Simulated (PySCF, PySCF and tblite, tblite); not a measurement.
# C₇H₁₂S: conformers and averaged spectra, part 3 of 4

PySCF and tblite. Atoms count from 0. The steps go on from the part before.

## 11. Shieldings, conformer 4: KT3/pcSseg-1 in methanol

What the job is given:

```
{"job": {"xc": "KT3", "basis": "pcSseg-1", "solvent": "methanol", "kind": "nmr", "pop": false}, "charge": 0, "multiplicity": 1}
S      3.127211    -0.169437     0.665854
C      1.624271    -0.210496    -0.382402
C      1.238951     1.190466    -0.842282
C     -0.205674     1.013630    -1.310469
C     -0.777742    -0.067156    -0.398683
C     -2.108465     0.103993     0.268254
C     -1.948407    -0.889119    -0.845121
C      0.382867    -0.700374     0.358867
H      3.164613    -1.480594     0.893416
H      1.848080    -0.847569    -1.241343
H      1.897876     1.570531    -1.621260
H      1.282594     1.870408     0.010444
H     -0.221606     0.673445    -2.348832
H     -0.770484     1.943387    -1.250265
H     -2.671070     1.004488     0.072259
H     -2.229470    -0.273625     1.272735
H     -1.968186    -1.940188    -0.598194
H     -2.397905    -0.659501    -1.799910
H      0.319672    -1.788790     0.386219
H      0.407727    -0.332819     1.388075
```

Standard output:

```text
coarse grid: 16672 points
cycle   1  E = -679.3066085102  dE =  8.304e-01  |g| = 5.473e-01  |ddm| = 4.110e+00
cycle   2  E = -679.2225989058  dE =  8.401e-02  |g| = 7.826e-01  |ddm| = 1.545e+00
cycle   3  E = -679.3930407838  dE = -1.704e-01  |g| = 1.023e-01  |ddm| = 9.890e-01
cycle   4  E = -679.3953622417  dE = -2.321e-03  |g| = 3.260e-02  |ddm| = 1.529e-01
cycle   5  E = -679.3956108890  dE = -2.486e-04  |g| = 8.396e-03  |ddm| = 3.566e-02
cycle   6  E = -679.3956268053  dE = -1.592e-05  |g| = 2.812e-03  |ddm| = 1.124e-02
cycle   7  E = -679.3956287433  dE = -1.938e-06  |g| = 6.430e-04  |ddm| = 3.575e-03
final grid: 154672 points
cycle   8  E = -679.4189639323  dE = -3.006e-04  |g| = 6.453e-03  |ddm| = 7.438e-02
cycle   9  E = -679.4189619875  dE =  1.945e-06  |g| = 4.750e-03  |ddm| = 6.775e-03
cycle  10  E = -679.4189653198  dE = -3.332e-06  |g| = 2.864e-03  |ddm| = 8.193e-03
cycle  11  E = -679.4189674707  dE = -2.151e-06  |g| = 3.261e-04  |ddm| = 3.388e-03
cycle  12  E = -679.4189674973  dE = -2.663e-08  |g| = 8.783e-05  |ddm| = 4.194e-04
cycle  13  E = -679.4189674990  dE = -1.630e-09  |g| = 3.212e-05  |ddm| = 1.088e-04
cycle  14  E = -679.4189674992  dE = -2.537e-10  |g| = 5.737e-06  |ddm| = 4.080e-05
converged SCF energy = -679.4189674992

GIAO shielding tensors (ppm)
atom      isotropic    diamagn.    paramagn.     s11        s22        s33       span
  0 S      572.771    1057.354    -484.583    402.318    514.299    801.696    399.378
  1 C      138.258     250.853    -112.595    111.707    146.612    156.454     44.747
  2 C      146.622     249.709    -103.086    119.353    151.436    169.078     49.725
  3 C      144.293     245.948    -101.655    114.060    147.263    171.557     57.498
  4 C      162.555     250.299     -87.745    125.984    148.521    213.159     87.176
  5 C      166.943     251.313     -84.370    133.771    172.737    194.320     60.549
  6 C      166.967     253.462     -86.496    133.371    172.572    194.957     61.586
  7 C      130.034     247.045    -117.011     94.310    126.186    169.607     75.298
  8 H       29.327      29.563      -0.236     21.773     27.187     39.020     17.247
  9 H       28.073      32.231      -4.158     22.525     29.132     32.562     10.038
 10 H       29.651      29.639       0.012     24.807     27.892     36.255     11.448
 11 H       30.075      31.503      -1.427     25.526     29.950     34.749      9.223
 12 H       29.647      30.996      -1.349     24.158     28.977     35.805     11.647
 13 H       30.017      31.015      -0.999     25.028     28.998     36.024     10.996
 14 H       31.139      31.431      -0.292     25.833     28.275     39.309     13.476
 15 H       31.263      31.835      -0.572     25.850     28.677     39.261     13.411
 16 H       31.163      32.253      -1.090     25.746     28.608     39.135     13.389
 17 H       31.325      31.671      -0.346     25.810     28.501     39.664     13.853
 18 H       29.813      32.886      -3.074     24.928     30.773     33.737      8.809
 19 H       29.775      32.480      -2.705     24.156     30.752     34.417     10.261
```

It took 27 s on 1 thread of AMD EPYC 7B13, shared host; peak memory 0.93 GiB.

In short: HOMO -5.64 eV, LUMO -0.21 eV; dipole 2.10 D.

## 12. Single-point energy, conformer 4: PBE0/def2-SVP in methanol

The job, as its differences from that of step 11:

```diff
@@ -1,2 +1,2 @@
-{"job": {"xc": "KT3", "basis": "pcSseg-1", "solvent": "methanol", "kind": "nmr", "pop": false}, "charge": 0, "multiplicity": 1}
+{"job": {"xc": "PBE0", "basis": "def2-SVP", "solvent": "methanol", "kind": "sp"}, "charge": 0, "multiplicity": 1}
 S      3.127211    -0.169437     0.665854
```

Standard output:

```text
coarse grid: 16672 points
cycle   1  E = -671.2362844348  dE =  1.052e+00  |g| = 3.541e-01  |ddm| = 4.652e+00
cycle   2  E = -671.2401722326  dE = -3.888e-03  |g| = 3.565e-01  |ddm| = 9.325e-01
cycle   3  E = -671.2741576390  dE = -3.399e-02  |g| = 3.635e-02  |ddm| = 4.833e-01
cycle   4  E = -671.2743913386  dE = -2.337e-04  |g| = 2.065e-02  |ddm| = 8.632e-02
cycle   5  E = -671.2744936933  dE = -1.024e-04  |g| = 4.843e-03  |ddm| = 3.153e-02
cycle   6  E = -671.2744992199  dE = -5.527e-06  |g| = 1.002e-03  |ddm| = 6.201e-03
final grid: 154672 points
cycle   7  E = -671.3522298333  dE = -4.695e-05  |g| = 9.270e-03  |ddm| = 5.150e-02
cycle   8  E = -671.3522199105  dE =  9.923e-06  |g| = 1.116e-02  |ddm| = 2.792e-02
cycle   9  E = -671.3522533472  dE = -3.344e-05  |g| = 9.443e-04  |ddm| = 1.607e-02
cycle  10  E = -671.3522535602  dE = -2.130e-07  |g| = 2.063e-04  |ddm| = 1.333e-03
cycle  11  E = -671.3522535704  dE = -1.019e-08  |g| = 4.419e-05  |ddm| = 2.817e-04
cycle  12  E = -671.3522535709  dE = -4.613e-10  |g| = 1.487e-05  |ddm| = 7.498e-05
converged SCF energy = -671.3522535709
```

Wall time 11 s (1 thread of AMD EPYC 7B13, shared host); peak memory 0.82 GiB.

In short: HOMO -6.66 eV, LUMO 1.13 eV; dipole 2.04 D.

## 13. Shieldings, conformer 5: KT3/pcSseg-1 in methanol

What the job is given:

```
{"job": {"xc": "KT3", "basis": "pcSseg-1", "solvent": "methanol", "kind": "nmr", "pop": false}, "charge": 0, "multiplicity": 1}
S     -1.877948    -2.034090     0.001862
C     -1.520764    -0.390954     0.755887
C     -1.519692     0.710744    -0.296830
C     -0.164999     0.544762    -0.982414
C      0.769546     0.107739     0.136942
C      2.089051    -0.525183    -0.180372
C      2.040911     0.850730     0.416150
C     -0.090244    -0.395970     1.290801
H     -3.114917    -1.736633    -0.392427
H     -2.265898    -0.243086     1.539080
H     -1.572722     1.677996     0.208113
H     -2.356474     0.636000    -0.990877
H      0.168355     1.461846    -1.466485
H     -0.229239    -0.240445    -1.739324
H      2.370673    -0.621068    -1.218345
H      2.432461    -1.339613     0.439537
H      2.349651     0.970043     1.444329
H      2.297748     1.689686    -0.213506
H     -0.018809     0.279643     2.146951
H      0.208161    -1.391470     1.621635
```

Standard output:

```text
coarse grid: 16672 points
cycle   1  E = -679.3047919434  dE =  8.346e-01  |g| = 5.508e-01  |ddm| = 4.086e+00
cycle   2  E = -679.2159694973  dE =  8.882e-02  |g| = 7.977e-01  |ddm| = 1.557e+00
cycle   3  E = -679.3921091331  dE = -1.761e-01  |g| = 1.029e-01  |ddm| = 1.001e+00
cycle   4  E = -679.3943691096  dE = -2.260e-03  |g| = 3.448e-02  |ddm| = 1.480e-01
cycle   5  E = -679.3946527561  dE = -2.836e-04  |g| = 7.781e-03  |ddm| = 3.668e-02
cycle   6  E = -679.3946658776  dE = -1.312e-05  |g| = 3.083e-03  |ddm| = 1.050e-02
cycle   7  E = -679.3946681879  dE = -2.310e-06  |g| = 6.172e-04  |ddm| = 3.637e-03
final grid: 154672 points
cycle   8  E = -679.4180319359  dE = -3.066e-04  |g| = 6.438e-03  |ddm| = 7.883e-02
cycle   9  E = -679.4180298561  dE =  2.080e-06  |g| = 4.765e-03  |ddm| = 6.282e-03
cycle  10  E = -679.4180328163  dE = -2.960e-06  |g| = 2.980e-03  |ddm| = 7.847e-03
cycle  11  E = -679.4180351187  dE = -2.302e-06  |g| = 2.493e-04  |ddm| = 3.313e-03
cycle  12  E = -679.4180351329  dE = -1.423e-08  |g| = 1.028e-04  |ddm| = 3.669e-04
cycle  13  E = -679.4180351355  dE = -2.525e-09  |g| = 1.960e-05  |ddm| = 1.091e-04
cycle  14  E = -679.4180351356  dE = -9.481e-11  |g| = 5.245e-06  |ddm| = 2.526e-05
converged SCF energy = -679.4180351356

GIAO shielding tensors (ppm)
atom      isotropic    diamagn.    paramagn.     s11        s22        s33       span
  0 S      570.125    1058.691    -488.566    365.371    501.009    843.996    478.625
  1 C      134.146     252.116    -117.970    121.936    135.009    145.491     23.555
  2 C      141.960     249.354    -107.395    118.647    143.426    163.806     45.159
  3 C      146.712     245.353     -98.641    115.265    144.881    179.989     64.723
  4 C      163.553     249.360     -85.807    127.483    148.867    214.310     86.827
  5 C      168.167     251.295     -83.128    137.009    172.793    194.699     57.691
  6 C      166.238     252.373     -86.135    131.218    172.662    194.835     63.617
  7 C      139.355     245.935    -106.580    112.159    142.370    163.535     51.376
  8 H       29.613      30.521      -0.908     22.029     26.778     40.033     18.004
  9 H       27.628      31.418      -3.790     21.510     27.229     34.144     12.634
 10 H       29.379      31.428      -2.049     24.934     27.024     36.178     11.243
 11 H       30.016      31.490      -1.474     25.324     28.179     36.545     11.221
 12 H       30.293      31.294      -1.001     25.164     29.152     36.562     11.398
 13 H       28.954      30.926      -1.973     25.317     27.513     34.031      8.714
 14 H       31.219      31.167       0.053     25.899     28.394     39.364     13.465
 15 H       31.150      31.185      -0.034     25.992     28.322     39.137     13.145
 16 H       31.312      31.416      -0.104     25.701     28.589     39.647     13.946
 17 H       31.088      31.550      -0.461     25.549     28.388     39.328     13.778
 18 H       29.386      31.157      -1.771     23.271     29.265     35.621     12.350
 19 H       30.224      31.348      -1.125     25.495     30.232     34.944      9.449
```

It took 27 s on 1 thread of AMD EPYC 7B13, shared host; peak memory 0.9 GiB.

Key values: HOMO -5.64 eV, LUMO -0.26 eV; dipole 2.30 D.

## 14. Single-point energy, conformer 5: PBE0/def2-SVP in methanol

The job, as its differences from that of step 13:

```diff
@@ -1,2 +1,2 @@
-{"job": {"xc": "KT3", "basis": "pcSseg-1", "solvent": "methanol", "kind": "nmr", "pop": false}, "charge": 0, "multiplicity": 1}
+{"job": {"xc": "PBE0", "basis": "def2-SVP", "solvent": "methanol", "kind": "sp"}, "charge": 0, "multiplicity": 1}
 S     -1.877948    -2.034090     0.001862
```

Standard output:

```text
coarse grid: 16672 points
cycle   1  E = -671.2351140528  dE =  1.058e+00  |g| = 3.582e-01  |ddm| = 4.629e+00
cycle   2  E = -671.2381167904  dE = -3.003e-03  |g| = 3.656e-01  |ddm| = 9.598e-01
cycle   3  E = -671.2738332768  dE = -3.572e-02  |g| = 3.721e-02  |ddm| = 5.117e-01
cycle   4  E = -671.2740693147  dE = -2.360e-04  |g| = 2.131e-02  |ddm| = 7.839e-02
cycle   5  E = -671.2741764179  dE = -1.071e-04  |g| = 4.968e-03  |ddm| = 3.067e-02
cycle   6  E = -671.2741822646  dE = -5.847e-06  |g| = 1.044e-03  |ddm| = 6.357e-03
final grid: 154672 points
cycle   7  E = -671.3519648888  dE = -5.155e-05  |g| = 9.228e-03  |ddm| = 6.091e-02
cycle   8  E = -671.3519560139  dE =  8.875e-06  |g| = 1.096e-02  |ddm| = 2.637e-02
cycle   9  E = -671.3519881302  dE = -3.212e-05  |g| = 9.773e-04  |ddm| = 1.485e-02
cycle  10  E = -671.3519883577  dE = -2.275e-07  |g| = 2.173e-04  |ddm| = 1.514e-03
cycle  11  E = -671.3519883689  dE = -1.122e-08  |g| = 5.018e-05  |ddm| = 2.851e-04
cycle  12  E = -671.3519883695  dE = -6.160e-10  |g| = 1.519e-05  |ddm| = 8.626e-05
converged SCF energy = -671.3519883695
```

It took 12 s on 1 thread of AMD EPYC 7B13, shared host; peak memory 0.8 GiB.

Key values: HOMO -6.67 eV, LUMO 1.06 eV; dipole 2.23 D.

## 15. Shieldings, conformer 6: KT3/pcSseg-1 in methanol

What the job is given:

```
{"job": {"xc": "KT3", "basis": "pcSseg-1", "solvent": "methanol", "kind": "nmr", "pop": false}, "charge": 0, "multiplicity": 1}
S     -1.690064    -0.155929     2.157920
C     -1.664762    -0.224383     0.316508
C     -1.009347    -1.531353    -0.112873
C      0.486331    -1.254396     0.043751
C      0.638096     0.232793    -0.252016
C      1.806709     0.998180     0.288486
C      1.697148     0.736413    -1.184778
C     -0.755044     0.848507    -0.273200
H     -2.258308     1.045265     2.238793
H     -2.702367    -0.138750    -0.009694
H     -1.255543    -1.723120    -1.159262
H     -1.344814    -2.378259     0.484480
H      1.087744    -1.871054    -0.623580
H      0.793306    -1.462649     1.070838
H      2.554848     0.457755     0.848698
H      1.645317     2.005740     0.641737
H      1.456746     1.565974    -1.833506
H      2.375631     0.022731    -1.627711
H     -1.066792     1.052487    -1.301802
H     -0.799985     1.784725     0.284177
```

Standard output:

```text
coarse grid: 16672 points
cycle   1  E = -679.3039608279  dE =  8.363e-01  |g| = 5.505e-01  |ddm| = 4.085e+00
cycle   2  E = -679.2149404545  dE =  8.902e-02  |g| = 7.980e-01  |ddm| = 1.554e+00
cycle   3  E = -679.3911255530  dE = -1.762e-01  |g| = 1.037e-01  |ddm| = 1.002e+00
cycle   4  E = -679.3934191699  dE = -2.294e-03  |g| = 3.451e-02  |ddm| = 1.501e-01
cycle   5  E = -679.3937028744  dE = -2.837e-04  |g| = 7.860e-03  |ddm| = 3.684e-02
cycle   6  E = -679.3937163135  dE = -1.344e-05  |g| = 3.071e-03  |ddm| = 1.050e-02
cycle   7  E = -679.3937185883  dE = -2.275e-06  |g| = 6.266e-04  |ddm| = 3.557e-03
final grid: 154672 points
cycle   8  E = -679.4176764023  dE = -3.067e-04  |g| = 6.591e-03  |ddm| = 7.810e-02
cycle   9  E = -679.4176740500  dE =  2.352e-06  |g| = 5.056e-03  |ddm| = 7.092e-03
cycle  10  E = -679.4176780308  dE = -3.981e-06  |g| = 2.861e-03  |ddm| = 7.991e-03
cycle  11  E = -679.4176801421  dE = -2.111e-06  |g| = 3.616e-04  |ddm| = 3.254e-03
cycle  12  E = -679.4176801740  dE = -3.197e-08  |g| = 9.465e-05  |ddm| = 4.602e-04
cycle  13  E = -679.4176801761  dE = -2.101e-09  |g| = 2.228e-05  |ddm| = 1.050e-04
cycle  14  E = -679.4176801763  dE = -1.330e-10  |g| = 4.444e-06  |ddm| = 3.341e-05
converged SCF energy = -679.4176801763

GIAO shielding tensors (ppm)
atom      isotropic    diamagn.    paramagn.     s11        s22        s33       span
  0 S      558.458    1058.802    -500.344    348.288    522.556    804.529    456.241
  1 C      134.128     251.984    -117.857    123.321    134.595    144.467     21.146
  2 C      147.419     249.142    -101.723    123.453    152.215    166.587     43.134
  3 C      145.991     245.403     -99.412    115.117    144.352    178.504     63.386
  4 C      163.947     249.724     -85.777    127.974    148.822    215.044     87.070
  5 C      165.908     251.378     -85.470    132.579    172.340    192.806     60.227
  6 C      168.192     252.292     -84.099    134.760    172.876    196.941     62.180
  7 C      131.581     246.227    -114.646    106.958    131.800    155.984     49.026
  8 H       29.627      30.714      -1.086     22.588     27.237     39.056     16.468
  9 H       27.668      31.475      -3.808     21.508     27.297     34.198     12.690
 10 H       29.499      30.894      -1.395     24.596     27.338     36.562     11.966
 11 H       29.884      30.088      -0.204     25.299     27.843     36.508     11.209
 12 H       30.101      30.845      -0.744     24.905     29.124     36.274     11.369
 13 H       29.380      30.857      -1.477     25.642     27.997     34.500      8.858
 14 H       31.182      31.233      -0.051     26.080     28.316     39.149     13.070
 15 H       31.060      31.559      -0.499     26.111     28.176     38.893     12.782
 16 H       31.279      31.599      -0.320     25.518     28.637     39.683     14.166
 17 H       31.127      31.508      -0.381     25.544     28.432     39.403     13.860
 18 H       29.168      31.719      -2.551     23.635     28.846     35.022     11.387
 19 H       30.125      32.729      -2.604     25.956     29.768     34.651      8.695
```

Run time: 26 s. Hardware: 1 thread of AMD EPYC 7B13, shared host; peak memory 1 GiB.

Key values: HOMO -5.59 eV, LUMO -0.27 eV; dipole 2.20 D.

## 16. Single-point energy, conformer 6: PBE0/def2-SVP in methanol

The job, as its differences from that of step 15:

```diff
@@ -1,2 +1,2 @@
-{"job": {"xc": "KT3", "basis": "pcSseg-1", "solvent": "methanol", "kind": "nmr", "pop": false}, "charge": 0, "multiplicity": 1}
+{"job": {"xc": "PBE0", "basis": "def2-SVP", "solvent": "methanol", "kind": "sp"}, "charge": 0, "multiplicity": 1}
 S     -1.690064    -0.155929     2.157920
```

Standard output:

```text
coarse grid: 16672 points
cycle   1  E = -671.2344160081  dE =  1.059e+00  |g| = 3.580e-01  |ddm| = 4.631e+00
cycle   2  E = -671.2373693151  dE = -2.953e-03  |g| = 3.656e-01  |ddm| = 9.612e-01
cycle   3  E = -671.2731001134  dE = -3.573e-02  |g| = 3.759e-02  |ddm| = 5.151e-01
cycle   4  E = -671.2733422624  dE = -2.421e-04  |g| = 2.132e-02  |ddm| = 8.035e-02
cycle   5  E = -671.2734490585  dE = -1.068e-04  |g| = 5.048e-03  |ddm| = 3.102e-02
cycle   6  E = -671.2734550930  dE = -6.034e-06  |g| = 1.049e-03  |ddm| = 6.395e-03
final grid: 154672 points
cycle   7  E = -671.3515879516  dE = -5.269e-05  |g| = 9.215e-03  |ddm| = 5.931e-02
cycle   8  E = -671.3515790454  dE =  8.906e-06  |g| = 1.095e-02  |ddm| = 2.636e-02
cycle   9  E = -671.3516110428  dE = -3.200e-05  |g| = 1.011e-03  |ddm| = 1.510e-02
cycle  10  E = -671.3516112882  dE = -2.454e-07  |g| = 2.068e-04  |ddm| = 1.541e-03
cycle  11  E = -671.3516112982  dE = -1.003e-08  |g| = 5.350e-05  |ddm| = 2.782e-04
cycle  12  E = -671.3516112989  dE = -7.151e-10  |g| = 1.443e-05  |ddm| = 8.989e-05
converged SCF energy = -671.3516112989
```

It took 11 s on 1 thread of AMD EPYC 7B13, shared host; peak memory 0.79 GiB.

In short: HOMO -6.62 eV, LUMO 1.03 eV; dipole 2.14 D.

[end of part 3 of 4]
